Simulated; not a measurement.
# Cd3Te: one candidate structure

Where does Cd3Te go from the start given, anti-AlF3 type (R-3c, No. 167)?

Program: an electronic-structure code. Level of theory: DFT PBE, scalar-relativistic, plane waves, PAW. These are calculated values, not measurements.

### 1 The starting structure

The structure is trigonal, space group R-3c (No. 167). Conventional cell: a = 6.793 Å, b = 6.793 Å, c = 17.148 Å, α = 90.00°, β = 90.00°, γ = 120.00°. Cd (site symmetry 2) has 2 Te at 2.48 Å as nearest neighbours. Te (site symmetry -3) has 6 Cd at 2.48 Å as nearest neighbours.

Structure file:

```
CELL_PARAMETERS angstrom
3.39650 1.96097 5.71591
-3.39650 1.96097 5.71591
0.00000 -3.92194 5.71591
ATOMIC_POSITIONS crystal
Cd 0.17750 0.32250 0.75000
Cd 0.75000 0.17750 0.32250
Cd 0.32250 0.75000 0.17750
Cd 0.82250 0.67750 0.25000
Cd 0.25000 0.82250 0.67750
Cd 0.67750 0.25000 0.82250
Te 0.50000 0.50000 0.50000
Te 0.00000 0.00000 0.00000
```

### 2 Quick check of gap, pressure and forces

Input file input.yaml:

```yaml
crystal:
  lattice:
    - [3.3964981294, 1.9609691092, 5.7159117828]
    - [-3.3964981294, 1.9609691092, 5.7159117828]
    - [0.0, -3.9219382186, 5.7159117828]
  atoms:
    - { symbol: Cd, position: [0.1775, 0.3225, 0.75] }
    - { symbol: Cd, position: [0.75, 0.1775, 0.3225] }
    - { symbol: Cd, position: [0.3225, 0.75, 0.1775] }
    - { symbol: Cd, position: [0.8225, 0.6775, 0.25] }
    - { symbol: Cd, position: [0.25, 0.8225, 0.6775] }
    - { symbol: Cd, position: [0.6775, 0.25, 0.8225] }
    - { symbol: Te, position: [0.5, 0.5, 0.5] }
    - { symbol: Te, position: [0.0, 0.0, 0.0] }
basis:
  ecutwfc: 420
kpoints:
  mp_grid: { grid: [3, 3, 3] }
hamiltonian:
  xc: pbe
scf:
  occupations: { method: gaussian, width: 0.1 }
  lower_state_search: "off"
output:
  forces: true
  stress: true
  eigenvalues: true
```

The run is started by

```bash
$ dft run input.yaml --threads 1 --pin off --max-ram 2560MiB --backend cpu --events-out ev --progress --plain --runs-dir out
```

Output (excerpt; [...] marks lines left out):

```text
[...]
SCF converged after 8 iterations
Free energy (F): -63474.244005 eV
[...]
E sigma→0 (E₀):  -63474.226195 eV
Entropy (-TS):   -0.035620 eV (-4.453 meV/atom)
Fermi energy:    10.964968 eV
[...]
--- Forces (eV/Å), atoms counted from 1 ---
  atom   1  Cd    -2.00329634     0.00000000     0.00000000
  atom   2  Cd     1.00164817    -1.73490552    -0.00000000
  atom   3  Cd     1.00164817     1.73490552     0.00000000
  atom   4  Cd     2.00329634     0.00000000     0.00000000
  atom   5  Cd    -1.00164817     1.73490552     0.00000000
  atom   6  Cd    -1.00164817    -1.73490552    -0.00000000
  atom   7  Te    -0.00000000     0.00000000     0.00000000
  atom   8  Te     0.00000000     0.00000000    -0.00000000
[...]
--- Stress (GPa, compression-positive) ---
       27.683962       0.000000       0.000000
        0.000000      27.683962       0.000000
        0.000000       0.000000      27.361611
  P = ⅓ Tr σ = 27.5765 GPa (275.765 kbar)
--- Band table (eV; the first three rows and the last of 6) ---
[...]
```

It took 7.3 s on 1 thread of Intel Xeon Platinum 8375C at 2.90GHz (Ice Lake), shared host; peak memory 0.58 GiB.

The probe gives pressure 27.6 GPa, largest force 2.00 eV/Å, gap on this mesh none (metal). With stress or forces this large, a rough relaxation on a coarse mesh goes ahead of the careful one.

[end of part 1 of 3]
